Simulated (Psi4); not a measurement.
# MP2/cc-pVDZ (density fitting with def2-universal-jkfit, density fitting for correlation, sweep point 3) run of CH4AlClO (SMILES C[O][AlH][Cl])

What is the vertical ionisation energy of CH4AlClO at MP2/cc-pVDZ (density fitting with def2-universal-jkfit, density fitting for correlation, sweep point 3)? 

The calculation is run with Psi4 1.11.

14 further runs of the same task are left out: 12 that didn't finish, 2 set aside as unsound or not needed. Runs told in other sessions of the task aren't counted.

**1. Starting point**

The species is CH4AlClO (8 atoms), meant as a singlet with charge 0. As SMILES, `C[O][AlH][Cl]`. The coordinates come from a PBE0-D4/def2-TZVP relaxation. This is one conformer, not always the lowest.

Bond lengths: C1–O2 1.400 Å, O2–Al3 1.672 Å, Al3–Cl4 2.097 Å, C1–H5 1.094 Å, C1–H6 1.096 Å, C1–H7 1.094 Å, Al3–H8 1.563 Å. Angles: C1–O2–Al3 136.5°, O2–Al3–Cl4 118.9°, O2–C1–H5 109.9°, O2–C1–H6 112.3°, O2–C1–H7 109.8°, O2–Al3–H8 119.8°, Cl4–Al3–H8 121.3°, H5–C1–H6 108.3°, H5–C1–H7 108.0°, H6–C1–H7 108.3°.

**2. A single-point energy at MP2/cc-pVDZ (density fitting with def2-universal-jkfit, density fitting for correlation, sweep point 3)**

The input, ch4alclo.in:

```
memory 1600 mb

molecule {
  0 1
  C      0.132200     1.250600     0.263000
  O      0.645300     0.052000    -0.246000
  Al     0.103400    -1.519700    -0.426600
  Cl    -1.829000    -2.007800     0.224400
  H      0.118400     2.012400    -0.522500
  H     -0.886500     1.136200     0.650000
  H      0.770200     1.612600     1.075000
  H      1.038000    -2.593300    -1.072900
  symmetry c1
}

set puream true
set scf_type df
set num_frozen_docc 12
set df_basis_scf def2-universal-jkfit

E, wfn = energy('mp2/cc-pVDZ', return_wfn=True)
```

Run with:

```bash
$ psi4 -n 1 ch4alclo.in ch4alclo.out
```

ch4alclo.out:

```text
Psi4 1.11 release

   => Loading Basis Set <=

    Name: CC-PVDZ
    Role: ORBITAL
    Keyword: BASIS

         ---------------------------------------------------------
                                   SCF
                              RHF Reference
                        1 Threads,   1525 MiB Core
         ---------------------------------------------------------

  ==> Geometry <==

    Molecular point group: c1
    Full point group: C1

    Geometry (in Angstrom), charge = 0, multiplicity = 1:

       Center              X                  Y                   Z               Mass
    ------------   -----------------  -----------------  -----------------  -----------------
         C            0.645221115826     2.242235164081     0.308877892942    12.000000000000
         O            1.158321115826     1.043635164081    -0.200122107058    15.994914619570
         AL           0.616421115826    -0.528064835919    -0.380722107058    26.981538530000
         CL          -1.315978884174    -1.016164835919     0.270277892942    34.968852682000
         H            0.631421115826     3.004035164081    -0.476622107058     1.007825032230
         H           -0.373478884174     2.127835164081     0.695877892942     1.007825032230
         H            1.283221115826     2.604235164081     1.120877892942     1.007825032230
         H            1.551021115826    -1.601664835919    -1.027022107058     1.007825032230

  Running in c1 symmetry.

  Rotational constants: A =      0.30895  B =      0.08236  C =      0.06583 [cm^-1]
  Rotational constants: A =   9262.11632  B =   2469.22418  C =   1973.56601 [MHz]
  Nuclear repulsion =  196.040773346777712

  Charge       = 0
  Multiplicity = 1
  Electrons    = 48
  Nalpha       = 24
  Nbeta        = 24

  ==> Algorithm <==

  SCF Algorithm Type is DF.
  DIIS enabled.
  MOM disabled.
  Fractional occupation disabled.
  Guess Type is SAD.
  Energy threshold   = 1.00e-08
  Density threshold  = 1.00e-08
  Integral threshold = 1.00e-12

  ==> Primary Basis <==

  Basis Set: CC-PVDZ
    Blend: CC-PVDZ
    Number of shells: 40
    Number of basis functions: 84
    Number of Cartesian functions: 88
    Spherical Harmonics?: true
    Max angular momentum: 2

   => Loading Basis Set <=

    Name: DEF2-UNIVERSAL-JKFIT
    Role: JKFIT
    Keyword: DF_BASIS_SCF

  ==> Integral Setup <==

  DFHelper Memory: AOs need 0.028 GiB; user supplied 1.118 GiB.
  SCF_SUBTYPE=INCORE selected. In-core MEM_DF algorithm will be used.
  Using in-core AOs.

  ==> MemDFJK: Density-Fitted J/K Matrices <==

    J tasked:                   Yes
    K tasked:                   Yes
    wK tasked:                   No
    Memory [MiB]:              1144
    Algorithm:                 Core
    Schwarz Cutoff:           1E-12
    Mask sparsity (%):       0.1701
    Fitting Condition:        1E-10

   => Auxiliary Basis Set <=

  Basis Set: DEF2-UNIVERSAL-JKFIT
    Blend: DEF2-UNIVERSAL-JKFIT
    Number of shells: 150
    Number of basis functions: 480
    Number of Cartesian functions: 572
    Spherical Harmonics?: true
    Max angular momentum: 4

  Minimum eigenvalue in the overlap matrix is 1.5507752185E-02.
  Reciprocal condition number of the overlap matrix is 3.1099708176E-03.
    Using symmetric orthogonalization.

  ==> Pre-Iterations <==

  SCF Guess: Superposition of Atomic Densities via on-the-fly atomic UHF (no occupation information).

   -------------------------
    Irrep   Nso     Nmo
   -------------------------
     A         84      84
   -------------------------
    Total      84      84
   -------------------------

  ==> Iterations <==

                           Total Energy        Delta E     RMS |[F,P]|

   @DF-RHF iter SAD:  -815.62734765160008   -8.15627e+02   0.00000e+00
   @DF-RHF iter   1:  -816.50355200758088   -8.76204e-01   5.18064e-03 DIIS/ADIIS
   @DF-RHF iter   2:  -816.56433984421903   -6.07878e-02   3.39600e-03 DIIS/ADIIS
   @DF-RHF iter   3:  -816.59443540527934   -3.00956e-02   4.39754e-04 DIIS/ADIIS
   @DF-RHF iter   4:  -816.59533024635186   -8.94841e-04   1.08798e-04 DIIS/ADIIS
   @DF-RHF iter   5:  -816.59539172281700   -6.14765e-05   2.07496e-05 DIIS
   @DF-RHF iter   6:  -816.59539462392365   -2.90111e-06   5.05242e-06 DIIS
   @DF-RHF iter   7:  -816.59539485867128   -2.34748e-07   1.44851e-06 DIIS
   @DF-RHF iter   8:  -816.59539487813208   -1.94608e-08   4.38379e-07 DIIS
   @DF-RHF iter   9:  -816.59539488006112   -1.92904e-09   8.09428e-08 DIIS
   @DF-RHF iter  10:  -816.59539488012479   -6.36646e-11   2.06271e-08 DIIS
   @DF-RHF iter  11:  -816.59539488012820   -3.41061e-12   6.00857e-09 DIIS
  Energy and wave function converged.

  ==> Post-Iterations <==

    Orbital Energies [Eh]
    ---------------------

    Doubly Occupied:

       1A   -104.815271     2A    -58.523352     3A    -20.547013
       4A    -11.284433     5A    -10.544072     6A     -8.010906
       7A     -8.008927     8A     -8.008755     9A     -4.936896
      10A     -3.252028    11A     -3.251855    12A     -3.249643
      13A     -1.337481    14A     -1.078615    15A     -0.921967
      16A     -0.662178    17A     -0.621996    18A     -0.617942
      19A     -0.552797    20A     -0.487105    21A     -0.472355
      22A     -0.457269    23A     -0.453418    24A     -0.448442

    Virtual:

      25A      0.074250    26A      0.120112    27A      0.156786
      28A      0.193740    29A      0.218820    30A      0.265841
      31A      0.274861    32A      0.314508    33A      0.338959
      34A      0.367840    35A      0.386765    36A      0.399603
      37A      0.417047    38A      0.481083    39A      0.494831
      40A      0.501233    41A      0.646919    42A      0.663070
      43A      0.718275    44A      0.802843    45A      0.818306
      46A      0.834941    47A      0.864869    48A      0.873742
      49A      0.897723    50A      0.931922    51A      0.988856
      52A      0.998857    53A      1.014177    54A      1.053959
      55A      1.111298    56A      1.135425    57A      1.164461
      58A      1.219495    59A      1.315318    60A      1.487009
      61A      1.515195    62A      1.522235    63A      1.674510
      64A      1.684253    65A      1.688801    66A      1.824550
      67A      1.874049    68A      1.882198    69A      1.929983
      70A      1.952408    71A      2.070602    72A      2.090639
      73A      2.239566    74A      2.348968    75A      2.350906
      76A      2.410656    77A      2.725488    78A      2.749382
      79A      2.789097    80A      3.074141    81A      3.099974
      82A      3.353682    83A      3.411515    84A      3.583098

    Final Occupation by Irrep:
              A
    DOCC [    24 ]
    NA   [    24 ]
    NB   [    24 ]

  @DF-RHF Final Energy:  -816.59539488012820

   => Energetics <=

    Nuclear Repulsion Energy =            196.0407733467777120
    One-Electron Energy =               -1520.1828990956605594
    Two-Electron Energy =                 507.5467308687545938
    Total Energy =                       -816.5953948801281967

Computation Completed

Properties will be evaluated at   0.000000,   0.000000,   0.000000 [a0]

Properties computed using the SCF density matrix

 Multipole Moments:

 ------------------------------------------------------------------------------------
     Multipole            Electronic (a.u.)      Nuclear  (a.u.)        Total (a.u.)
 ------------------------------------------------------------------------------------

 L = 1.  Multiply by 2.5417464519 to convert [e a0] to [Debye]
 Dipole X            :         -3.3524541            3.5374040            0.1849499
 Dipole Y            :         -6.8141128            7.1758341            0.3617213
 Dipole Z            :         -0.3808344            0.3982387            0.0174043
 Magnitude           :                                                    0.4066346

 ------------------------------------------------------------------------------------

	total time  =          2 seconds =       0.03 minutes

  //>>>>>>>>>>>>>>>>>>>>>>>>>>>>>>>>>>>//
  //               DFMP2               //
  //<<<<<<<<<<<<<<<<<<<<<<<<<<<<<<<<<<<//

   => Loading Basis Set <=

    Name: (CC-PVDZ AUX)
    Role: RIFIT
    Keyword: DF_BASIS_MP2

	 --------------------------------------------------------
	                          DF-MP2
	      2nd-Order Density-Fitted Moller-Plesset Theory
	              RMP2 Wavefunction,   1 Threads

	 --------------------------------------------------------

   => Auxiliary Basis Set <=

  Basis Set: (CC-PVDZ AUX)
    Blend: CC-PVDZ-RI
    Number of shells: 108
    Number of basis functions: 320
    Number of Cartesian functions: 372
    Spherical Harmonics?: true
    Max angular momentum: 3

	 --------------------------------------------------------
	                 NBF =    84, NAUX =   320
	 --------------------------------------------------------
	   CLASS    FOCC     OCC    AOCC    AVIR     VIR    FVIR
	   PAIRS      12      24      12      60      60       0
	 --------------------------------------------------------

	-----------------------------------------------------------
	 ==================> DF-MP2 Energies <====================
	-----------------------------------------------------------
	 Reference Energy          =    -816.5953948801281967 [Eh]
	 Singles Energy            =      -0.0000000000000000 [Eh]
	 Same-Spin Energy          =      -0.1279994292515100 [Eh]
	 Opposite-Spin Energy      =      -0.3940235634650757 [Eh]
	 Correlation Energy        =      -0.5220229927165857 [Eh]
	 Total Energy              =    -817.1174178728447259 [Eh]
	-----------------------------------------------------------
	 ================> DF-SCS-MP2 Energies <==================
	-----------------------------------------------------------
	 SCS Same-Spin Scale       =       0.3333333333333333 [-]
	 SCS Opposite-Spin Scale   =       1.2000000000000000 [-]
	 SCS Same-Spin Energy      =      -0.0426664764171700 [Eh]
	 SCS Opposite-Spin Energy  =      -0.4728282761580908 [Eh]
	 SCS Correlation Energy    =      -0.5154947525752608 [Eh]
	 SCS Total Energy          =    -817.1108896327034472 [Eh]
	-----------------------------------------------------------

	total time  =          0 seconds =       0.00 minutes

    Psi4 run time: 0:00:01.53
```

Wall time 2.4 s (1 thread of Intel Xeon 6975P-C (Granite Rapids), shared host); peak memory 0.29 GiB.

[end of part 1 of 2]
